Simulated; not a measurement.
# ZrNbO3: one candidate of a structure search, part 3 of 3

Aim: relax a trial structure of ZrNbO3 and see where it ends.

DFT PBE, scalar-relativistic, plane waves, PAW.

**5. Full relaxation**

The end of the coarse run is made exact in the group found at a tolerance of 0.06 Å and reduced to its primitive cell.

The input, input.yaml:

```yaml
crystal:
  lattice:
    - [3.1212031123, -3.1501740136, 0.0]
    - [3.1212031123, 3.1501740136, 0.0]
    - [0.0, 0.0, 3.6810378586]
  atoms:
    - { symbol: Zr, position: [0.5, 0.5, 0.5] }
    - { symbol: Nb, position: [0.0, 0.0, 0.0] }
    - { symbol: O, position: [0.0, 0.5, 0.5] }
    - { symbol: O, position: [0.5, 0.0, 0.5] }
    - { symbol: O, position: [0.0, 0.0, 0.5] }
basis:
  ecutwfc: 420
kpoints:
  mp_grid: { grid: [8, 8, 10] }
hamiltonian:
  xc: pbe
scf:
  occupations: { method: gaussian, width: 0.1 }
output:
  forces: true
  stress: true
  eigenvalues: true
relax:
  adjacent_minimum: "off"
  f_tol: 0.01
  max_steps: 80
  cell: { stress_tol: 0.05 }
```

The run is started by

```console
dft run input.yaml --threads 1 --pin off --max-ram 2560MiB --backend cpu --events-out ev --progress --plain --runs-dir out
```

Standard output:

```text
Warning: RAYON_NUM_THREADS=1 ignored (pool sized by the plan → 1); use --threads N
Engine: dft, x86_64-unknown-linux-gnu
Pseudopotentials: kind: paw
Pseudopotential: Zr, paw, valence charge 12, recommended cutoff 420 eV (normal), Zr.paw
Pseudopotential: Nb, paw, valence charge 13, recommended cutoff 420 eV (normal), Nb.paw
Pseudopotential: O, paw, valence charge 6, recommended cutoff 420 eV (normal), O.paw
Functional definition: PBE
  parameter kappa = 0.804
  parameter beta = 0.06672455060314922
  exchange = pbe_x(kappa = kappa, mu = beta*pi^2/3)
  correlation = pbe_c(beta = beta)
Crystal: 5 atoms, lattice volume = 72.386 Å³
Basis set: ecut = 420 eV, 1437 PW (Γ), exchange–correlation on 60×60×50 points (8 copies of the dense FFT grid, shifted against one another)
Bands: 27, of which v1, the nominal top of the filled ones, is band 22 counted from 1 (21 counted from 0)
Symmetry: 8 space group operations
Space group: Cmmm (ITA 65), of the structure as read, at distance tolerance 4.2e-5 Å
k-points: 126 of 640
Non-local potential: Zr, projectors of the file, l = 0: 3, l = 1: 2, l = 2: 2, l = 3: 2
Non-local potential: Nb, projectors of the file, l = 0: 3, l = 1: 2, l = 2: 2, l = 3: 1
Non-local potential: O, projectors of the file, l = 0: 2, l = 1: 2, l = 2: 1
PAW form: soft (Blöchl's): semilocal exchange-correlation on the pseudo side does not see the compensation charge
PAW one-centre angular grid: Zr, 590 points (default); XC on 64 Gauss nodes
PAW one-centre angular grid: Nb, 590 points (default); XC on 64 Gauss nodes
PAW one-centre angular grid: O, 110 points (default); XC on 64 Gauss nodes
Initial density: superposition of atomic densities (neutral atoms: chi_scale 0, normalization atom), corrected by the library's trained network
Initial wavefunctions: pseudopotential atomic-orbital guess
Functional: x = pbe(κ = 0.804, μ = 0.2195149727645171), c = pbe(β = 0.06672455060314922)
SCF iter   1: F=—  HF=-10436.911019 eV  |F-HF|=—  |Δ(HF+E_count)|=         —  Δρ=1.03e-2  dr2=8.61e-2  ethr=1.77e-3  ⟨swp⟩=4.9  Hψ=13946  notcnv=0
preconditioner: auto → Kerker (q_TF=auto, 2.501 Å⁻¹)  [metal: Δε(μ)=0.012 eV  Ē_g=8.645 eV  σ=0.100 eV  W_gap=0.07  n_scr=18 (ndim 8)  ℏωp=22.7 eV  f_vac=0.000  D(μ)=1.68/eV (n_scr^D=10)]
SCF iter   2: F=—  HF=-10436.897599 eV  |F-HF|=—  |Δ(HF+E_count)|=   1.34e-2  Δρ=5.75e-3  dr2=3.17e-2  ethr=2.00e-4  ⟨swp⟩=1.0  Hψ=4410  notcnv=0
SCF iter   3: F=—  HF=-10436.889809 eV  |F-HF|=—  |Δ(HF+E_count)|=   7.79e-3  Δρ=1.17e-3  dr2=1.83e-3  ethr=7.36e-5  ⟨swp⟩=2.7  Hψ=5777  notcnv=0  defer=1
SCF iter   4: F=—  HF=-10436.889499 eV  |F-HF|=—  |Δ(HF+E_count)|=   3.09e-4  Δρ=3.96e-4  dr2=1.75e-4  ethr=4.26e-6  ⟨swp⟩=2.2  Hψ=3865  notcnv=0  defer=1
SCF iter   5: F=—  HF=-10436.889507 eV  |F-HF|=—  |Δ(HF+E_count)|=   7.96e-6  Δρ=1.30e-4  dr2=1.00e-5  ethr=4.06e-7  ⟨swp⟩=2.3  Hψ=4767  notcnv=0  defer=1
SCF iter   6: F=—  HF=-10436.890701 eV  |F-HF|=—  |Δ(HF+E_count)|=   1.19e-3  Δρ=4.63e-5  dr2=8.64e-7  ethr=2.33e-8  ⟨swp⟩=2.1  Hψ=5931  notcnv=0  defer=14
SCF iter   7: F=-10436.890702 eV  HF=-10436.890702 eV  |F-HF|=5.69e-9  |Δ(HF+E_count)|=   3.83e-7  Δρ=9.32e-6  dr2=4.81e-8  ethr=2.33e-10  ⟨swp⟩=7.5  Hψ=14843  notcnv=0
SCF 1 converged in 7 iterations: F = -10436.890702 eV  dr2 = 4.81e-8
relax step   1: F+E_penalty+E_count = -10436.89070158 eV  Δ(F+E_penalty+E_count) = +0.000e0 eV  max|allowed force component| = 1.026e-29 eV/Å  Δτ_max = 0.0000 Å  P = -0.115 GPa  Ω = 72.386 Å³  (7 SCF iters, dr2 threshold 1.00e-7 eV, accepted)
Crystal: 5 atoms, lattice volume = 72.183 Å³
Basis set: ecut = 420 eV, 1421 PW (Γ), exchange–correlation on 60×60×50 points (8 copies of the dense FFT grid, shifted against one another)
Initial density: handed on by an earlier stage of this run
Initial wavefunctions: those handed on with the density
iter 1 solved again at ethr=2.20e-6 eV; its pass at ethr=3.10e-3 eV (dr2=9.47e-4 eV) is discarded
SCF iter   1: F=—  HF=-10436.891185 eV  |F-HF|=—  |Δ(HF+E_count)|=         —  Δρ=1.07e-3  dr2=9.21e-4  ethr=2.20e-6  ⟨swp⟩=2.0  Hψ=17731  notcnv=0
preconditioner: auto → Kerker (q_TF=auto, 2.503 Å⁻¹)  [metal: Δε(μ)=0.022 eV  Ē_g=8.614 eV  σ=0.100 eV  W_gap=0.12  n_scr=18 (ndim 8)  ℏωp=22.7 eV  f_vac=0.000  D(μ)=1.78/eV (n_scr^D=10)]
SCF iter   2: F=—  HF=-10436.891067 eV  |F-HF|=—  |Δ(HF+E_count)|=   1.17e-4  Δρ=3.81e-4  dr2=1.42e-4  ethr=2.14e-6  ⟨swp⟩=1.7  Hψ=3927  notcnv=0
SCF iter   3: F=—  HF=-10436.892202 eV  |F-HF|=—  |Δ(HF+E_count)|=   1.13e-3  Δρ=1.04e-4  dr2=9.50e-6  ethr=3.31e-7  ⟨swp⟩=2.3  Hψ=4865  notcnv=0
SCF iter   4: F=—  HF=-10436.892200 eV  |F-HF|=—  |Δ(HF+E_count)|=   1.58e-6  Δρ=3.39e-5  dr2=7.02e-7  ethr=2.21e-8  ⟨swp⟩=2.0  Hψ=4548  notcnv=0
iter 5 did not close the SCF: its close was put off for the readings that it lacked (scf_convergence_deferred on its scf_iter line)
SCF iter   5: F=-10436.892200 eV  HF=-10436.892200 eV  |F-HF|=4.71e-9  |Δ(HF+E_count)|=   7.75e-8  Δρ=8.96e-6  dr2=5.08e-8  ethr=1.63e-9  ⟨swp⟩=2.1  Hψ=4692  notcnv=0
SCF iter   6: F=-10436.892200 eV  HF=-10436.892200 eV  |F-HF|=9.17e-10  |Δ(HF+E_count)|=   5.27e-9  Δρ=1.94e-6  dr2=3.47e-9  ethr=1.18e-10  ⟨swp⟩=1.9  Hψ=10482  notcnv=0
the search or the solves at the SCF's close seem to have found levels that the self-consistency loop had missed (the run counts 1). By its estimate they hold under 1e-12 electrons; where the run keeps them, the occupations were computed again with them
SCF 2 converged in 6 iterations: F = -10436.892200 eV  dr2 = 3.47e-9
relax step   2: F+E_penalty+E_count = -10436.89220022 eV  Δ(F+E_penalty+E_count) = -1.499e-3 eV  max|allowed force component| = 3.234e-29 eV/Å  Δτ_max = 0.0000 Å  P = +0.171 GPa  Ω = 72.183 Å³  energy of the carried Pulay correction = +6.253e-4 eV  (6 SCF iters, dr2 threshold 5.00e-7 eV, accepted)
Crystal: 5 atoms, lattice volume = 72.271 Å³
Basis set: ecut = 420 eV, 1429 PW (Γ), exchange–correlation on 60×60×50 points (8 copies of the dense FFT grid, shifted against one another)
iter 1 solved again at ethr=1.16e-7 eV; its pass at ethr=3.10e-3 eV (dr2=4.98e-5 eV) is discarded
SCF iter   1: F=—  HF=-10436.890819 eV  |F-HF|=—  |Δ(HF+E_count)|=         —  Δρ=2.15e-4  dr2=4.70e-5  ethr=1.16e-7  ⟨swp⟩=2.7  Hψ=17473  notcnv=0
preconditioner: auto → Kerker (q_TF=auto, 2.502 Å⁻¹)  [metal: Δε(μ)=0.021 eV  Ē_g=8.612 eV  σ=0.100 eV  W_gap=0.12  n_scr=18 (ndim 8)  ℏωp=22.7 eV  f_vac=0.000  D(μ)=1.78/eV (n_scr^D=10)]
SCF iter   2: F=—  HF=-10436.891979 eV  |F-HF|=—  |Δ(HF+E_count)|=   1.16e-3  Δρ=8.60e-5  dr2=1.04e-5  ethr=1.09e-7  ⟨swp⟩=2.0  Hψ=4950  notcnv=0
SCF iter   3: F=—  HF=-10436.891978 eV  |F-HF|=—  |Δ(HF+E_count)|=   1.71e-6  Δρ=2.47e-5  dr2=6.44e-7  ethr=2.42e-8  ⟨swp⟩=1.7  Hψ=3614  notcnv=0
iter 4 did not close the SCF: its close was put off for the readings that it lacked (scf_convergence_deferred on its scf_iter line)
SCF iter   4: F=-10436.891977 eV  HF=-10436.891977 eV  |F-HF|=1.19e-8  |Δ(HF+E_count)|=   9.95e-8  Δρ=7.17e-6  dr2=4.41e-8  ethr=1.50e-9  ⟨swp⟩=2.7  Hψ=5372  notcnv=0
iter 5 did not close the SCF: its close was put off for the readings that it lacked (scf_convergence_deferred on its scf_iter line)
SCF iter   5: F=-10436.891977 eV  HF=-10436.891977 eV  |F-HF|=8.04e-10  |Δ(HF+E_count)|=   2.37e-9  Δρ=2.05e-6  dr2=3.20e-9  ethr=1.03e-10  ⟨swp⟩=2.3  Hψ=4853  notcnv=0
SCF iter   6: F=-10436.891977 eV  HF=-10436.891977 eV  |F-HF|=4.18e-11  |Δ(HF+E_count)|=  4.31e-10  Δρ=6.31e-7  dr2=2.39e-10  ethr=7.45e-12  ⟨swp⟩=2.0  Hψ=9646  notcnv=0
SCF 3 converged in 6 iterations: F = -10436.891977 eV  dr2 = 2.39e-10
relax step   3: F+E_penalty+E_count = -10436.89197741 eV  Δ(F+E_penalty+E_count) = +2.228e-4 eV  max|allowed force component| = 2.012e-29 eV/Å  Δτ_max = 0.0000 Å  P = -0.033 GPa  Ω = 72.271 Å³  energy of the carried Pulay correction = +3.627e-4 eV  (6 SCF iters, dr2 threshold 8.41e-8 eV, accepted)
Crystal: 5 atoms, lattice volume = 72.259 Å³
iter 1 solved again at ethr=4.07e-9 eV; its pass at ethr=3.10e-3 eV (dr2=1.75e-6 eV) is discarded
SCF iter   1: F=—  HF=-10436.890849 eV  |F-HF|=—  |Δ(HF+E_count)|=         —  Δρ=4.58e-5  dr2=1.90e-6  ethr=4.07e-9  ⟨swp⟩=2.1  Hψ=17540  notcnv=0
preconditioner: auto → Kerker (q_TF=auto, 2.502 Å⁻¹)  [metal: Δε(μ)=0.021 eV  Ē_g=8.613 eV  σ=0.100 eV  W_gap=0.12  n_scr=18 (ndim 8)  ℏωp=22.7 eV  f_vac=0.000  D(μ)=1.78/eV (n_scr^D=10)]
SCF iter   2: F=—  HF=-10436.892015 eV  |F-HF|=—  |Δ(HF+E_count)|=   1.17e-3  Δρ=3.32e-5  dr2=9.00e-7  ethr=4.07e-9  ⟨swp⟩=2.6  Hψ=6220  notcnv=0
SCF iter   3: F=—  HF=-10436.892015 eV  |F-HF|=—  |Δ(HF+E_count)|=   8.71e-8  Δρ=9.86e-6  dr2=6.85e-8  ethr=2.09e-9  ⟨swp⟩=2.2  Hψ=4565  notcnv=0
SCF iter   4: F=—  HF=-10436.892015 eV  |F-HF|=—  |Δ(HF+E_count)|=   9.57e-9  Δρ=4.23e-6  dr2=1.22e-8  ethr=1.59e-10  ⟨swp⟩=1.2  Hψ=3436  notcnv=0
iter 5 did not close the SCF: its close was put off for the readings that it lacked (scf_convergence_deferred on its scf_iter line)
SCF iter   5: F=-10436.892015 eV  HF=-10436.892015 eV  |F-HF|=4.69e-10  |Δ(HF+E_count)|=  3.46e-11  Δρ=1.98e-6  dr2=2.02e-9  ethr=2.84e-11  ⟨swp⟩=1.2  Hψ=3436  notcnv=0
SCF iter   6: F=-10436.892015 eV  HF=-10436.892015 eV  |F-HF|=6.00e-11  |Δ(HF+E_count)|=  4.38e-10  Δρ=5.33e-7  dr2=1.48e-10  ethr=4.69e-12  ⟨swp⟩=2.0  Hψ=10301  notcnv=0
SCF 4 converged in 6 iterations: F = -10436.892015 eV  dr2 = 1.48e-10
relax step   4: F+E_penalty+E_count = -10436.89201495 eV  Δ(F+E_penalty+E_count) = -3.754e-5 eV  max|allowed force component| = 7.920e-29 eV/Å  Δτ_max = 0.0000 Å  P = -0.003 GPa  Ω = 72.259 Å³  energy of the carried Pulay correction = +3.974e-4 eV  (6 SCF iters, dr2 threshold 8.15e-9 eV, accepted)
Initial wavefunctions: pseudopotential atomic-orbital guess (no wavefunctions were taken with the density)
iter 1 solved again at ethr=8.22e-8 eV; its pass at ethr=3.10e-3 eV (dr2=3.53e-5 eV) is discarded
SCF iter   1: F=—  HF=-10436.890473 eV  |F-HF|=—  |Δ(HF+E_count)|=         —  Δρ=4.17e-5  dr2=5.38e-7  ethr=8.22e-8  ⟨swp⟩=3.1  Hψ=23709  notcnv=0
SCF iter   2: F=—  HF=-10436.891637 eV  |F-HF|=—  |Δ(HF+E_count)|=   1.16e-3  Δρ=1.65e-5  dr2=1.14e-7  ethr=1.25e-9  ⟨swp⟩=3.0  Hψ=6566  notcnv=0
SCF iter   3: F=—  HF=-10436.891637 eV  |F-HF|=—  |Δ(HF+E_count)|=   2.40e-8  Δρ=1.02e-5  dr2=3.73e-8  ethr=2.65e-10  ⟨swp⟩=1.0  Hψ=3402  notcnv=0
SCF iter   4: F=—  HF=-10436.891637 eV  |F-HF|=—  |Δ(HF+E_count)|=   2.48e-8  Δρ=1.09e-6  dr2=4.12e-10  ethr=8.67e-11  ⟨swp⟩=2.0  Hψ=4529  notcnv=0
iter 5 did not close the SCF: its close was put off for the readings that it lacked (scf_convergence_deferred on its scf_iter line)
SCF iter   5: F=-10436.891637 eV  HF=-10436.891637 eV  |F-HF|=5.46e-12  |Δ(HF+E_count)|=  7.28e-12  Δρ=2.88e-7  dr2=3.16e-11  ethr=1.00e-12  ⟨swp⟩=2.2  Hψ=5365  notcnv=0
SCF iter   6: F=-10436.891637 eV  HF=-10436.891637 eV  |F-HF|=1.82e-12  |Δ(HF+E_count)|=  1.27e-11  Δρ=1.01e-7  dr2=4.11e-12  ethr=1.00e-12  ⟨swp⟩=2.7  Hψ=10199  notcnv=0
SCF 5 converged in 6 iterations: F = -10436.891637 eV  dr2 = 4.11e-12
relax step   5: F+E_penalty+E_count = -10436.89163693 eV  Δ(F+E_penalty+E_count) = +3.780e-4 eV  max|allowed force component| = 4.974e-30 eV/Å  Δτ_max = 0.0000 Å  P = -0.012 GPa  Ω = 72.259 Å³  stress off target by 3.22e-2 GPa  SCF on the basis re-selected at this cell (its energy is not comparable with the rows above)  (6 SCF iters)
basis re-selected at this cell: Δ(F+E_penalty+E_count) = +3.780e-4 eV, ΔP = -0.009 GPa vs the last step (what re-selecting the basis moved, of the pressure what is left beyond the Pulay correction that the steps carried, after the strain that the cell walked since its last selection, with what the two solves' SCF thresholds leave and, on support functions, any second-order correction that the steps lacked; it is no measure of the basis error at this ecutwfc). This SCF's stress stands 3.22e-2 GPa from its target on what of the cell is left free (relax.cell.stress_tol is 5.00e-2 GPa) and its largest allowed force component is 4.97e-30 eV/Å (relax.f_tol is 1.00e-2 eV/Å): within both
SCF converged after 6 iterations
Free energy (F): -10436.891637 eV
Harris-Foulkes:  -10436.891637 eV  (|F-HF|=1.82e-12)
Internal energy: -10436.882739 eV  (E = F + TS)
E sigma→0 (E₀):  -10436.887188 eV
Entropy (-TS):   -0.008898 eV (-1.780 meV/atom)
Fermi energy:    11.517772 eV
--- Per-component energies (eV) ---
  E_band       = -273.278616
  E_kinetic    = 1245.735307
  E_local      = -2750.401531  (includes V_loc(G=0)·N_el)
  E_nonlocal   = 341.981866
  E_hartree    = 931.272814
  E_xc         = -554.793294
  E_vxc        = -681.250061  (∫ρ·V_xc dr)
  E_paw        = -6499.401400  (= ΣΔE_a)
  E_vpaw       = -291.896994  (= ΣTr[D̂ρ^β])
  E_aug_tail   = 0.007138  (compensation charges beyond the density's cutoff)
  E_ewald      = -3151.283638
  E_smearing   = -0.008898  (= −TS)
  E_closure    = 0.000000  (closes the sum)
  Σ components = -10436.891637   (vs F -10436.891637, Δ=0.00e0)
--- Forces (eV/Å), atoms counted from 1 ---
  atom   1  Zr     0.00000000     0.00000000     0.00000000
  atom   2  Nb     0.00000000    -0.00000000     0.00000000
  atom   3  O      0.00000000     0.00000000     0.00000000
  atom   4  O     -0.00000000     0.00000000     0.00000000
  atom   5  O     -0.00000000     0.00000000     0.00000000
  max |Σ_I F_I| component: 1.26e-29 eV/Å
--- Stress (GPa, compression-positive) ---
       -0.006098       0.000000      -0.000000
        0.000000      -0.032248      -0.000000
       -0.000000      -0.000000       0.003435
  P = ⅓ Tr σ = -0.0116 GPa (-0.116 kbar)
--- Band table (eV; the first three rows and the last of 126) ---
  k-point 0: bands = ["-44.6925", "-38.4557", "-21.1988", "-20.6548", "-20.6464", "-16.4388", "-16.4381", "-16.3887", "-9.1866", "-6.7910", "-6.1618", "5.0014", "5.0125", "7.3974", "8.1613", "8.1984", "8.3660", "8.4662", "9.0060", "10.4909", "11.1416", "11.1788", "11.2715", "11.3756", "11.3827", "13.1080", "13.5197"]
  k-point 1: bands = ["-44.6917", "-38.4550", "-21.2374", "-20.6531", "-20.6447", "-16.4379", "-16.4371", "-16.4002", "-9.0423", "-6.7843", "-6.1169", "4.8862", "4.8966", "7.0241", "8.0236", "8.1641", "8.1902", "8.2006", "9.3333", "10.5507", "10.9893", "11.0090", "11.4623", "11.7138", "11.7426", "13.3313", "13.3885"]
  k-point 2: bands = ["-44.6898", "-38.4532", "-21.3359", "-20.6486", "-20.6401", "-16.4355", "-16.4347", "-16.4303", "-8.6650", "-6.7667", "-5.9729", "4.6084", "4.6178", "6.0963", "7.0980", "7.8061", "8.1771", "8.2127", "10.1881", "10.7248", "10.9075", "10.9203", "11.8841", "12.0127", "12.0491", "13.4022", "13.4167"]
  k-point 125: bands = ["-44.6844", "-38.4462", "-21.5736", "-20.6440", "-20.6353", "-16.5442", "-16.5433", "-16.5020", "-6.4021", "-6.3433", "-6.3346", "3.2283", "5.8260", "5.9455", "6.0607", "6.0863", "6.5160", "6.5396", "7.4007", "8.8806", "10.1890", "12.0146", "12.9215", "13.3828", "13.4208", "15.0344", "15.0358"]
--- Relaxed structure (4 steps of the walk, 4 accepted, 1 SCFs on fresh bases) ---
  F+E_penalty+E_count = -10436.89163693 eV   max|allowed force component| = 4.974e-30 eV/Å   (the final SCF, on the basis selected at the relaxed cell)
  cell:  # Å, volume = 72.2591 Å³
    - [3.1172131775400076, -3.142887450702954, 0.0]
    - [3.1172131775400076, 3.142887450702954, 0.0]
    - [0.0, 0.0, 3.6877991587595007]
  atoms:
    - { symbol: Zr, position: [0.5000000000000001, 0.5000000000000001, 0.5000000000000001] }
    - { symbol: Nb, position: [-1.5355248187925206e-36, -7.093424151646089e-39, 0.0] }
    - { symbol: O, position: [5.551115123125783e-17, 0.5, 0.5000000000000001] }
    - { symbol: O, position: [0.5, 5.551115123125783e-17, 0.5000000000000001] }
    - { symbol: O, position: [-1.5355248187925206e-36, -7.093424151646089e-39, 0.5000000000000001] }
```

Run time: 2.2 min. Hardware: 1 thread of Intel Xeon at 2.50GHz (Skylake/Cascade Lake), shared host; peak memory 0.52 GiB.

The steps of the relaxation:

| step | E - E(step 1) (eV/cell) | largest force component (eV/Å) | pressure (GPa) | volume (Å³) |
| --- | --- | --- | --- | --- |
| 1 | 0.0000 | 0.0000 | -0.11 | 72.39 |
| 2 | -0.0015 | 0.0000 | 0.17 | 72.18 |
| 3 | -0.0013 | 0.0000 | -0.03 | 72.27 |
| 4 | -0.0013 | 0.0000 | 0.00 | 72.26 |
| 5 | -0.0009 | 0.0000 | -0.01 | 72.26 |

Step 1 is the start. Step 5 repeats the geometry before it on a plane-wave basis chosen anew for that cell, so its energy need not be comparable with the rows above.

Lengths and angles in the start's conventional setting:

|  | before | after | change |
| --- | --- | --- | --- |
| a (Å) | 6.242 | 6.234 | -0.1 % |
| b (Å) | 6.300 | 6.286 | -0.2 % |
| c (Å) | 3.681 | 3.688 | +0.2 % |
| volume (Å³/atom) | 14.48 | 14.45 | -0.2 % |
| shortest distance (Å) | 1.841 | 1.844 | +0.2 % |
| space group (0.01 Å) | Cmmm | Cmmm | same |

The run keeps the 8 symmetry operations of the start, so it could not have lowered the symmetry.

**6. Outcome**

What follows sums up all 3 parts. Changes of volume or cell count from the first structure of part 1.

| quantity | value |
| --- | --- |
| symmetry at the end (tolerance 0.05 Å) | space group Cmmm (No. 65) |
| conventional cell | a = 6.234 Å, b = 6.286 Å, c = 3.688 Å, α = 90.00°, β = 90.00°, γ = 90.00° |
| volume | 14.45 Å³/atom |
| energy over the elements (uncorrected; H, N, O, F and Cl as molecules) | -1.17 eV/atom |
| gap on the mesh | none (metal) |

**Reading.** The space group Cmmm (No. 65) is kept, and the volume per atom shrinks by 45.7 % from the first guess. It lies below the elements, which doesn't yet make it stable: competing phases were not computed in this session. No finished test with a distortion of lower symmetry is shown, so the end may be a saddle point. Some metallic runs here have no spin polarisation while others do; where cell and settings agree, the difference is what magnetism gains. Other magnetic orders were not searched.
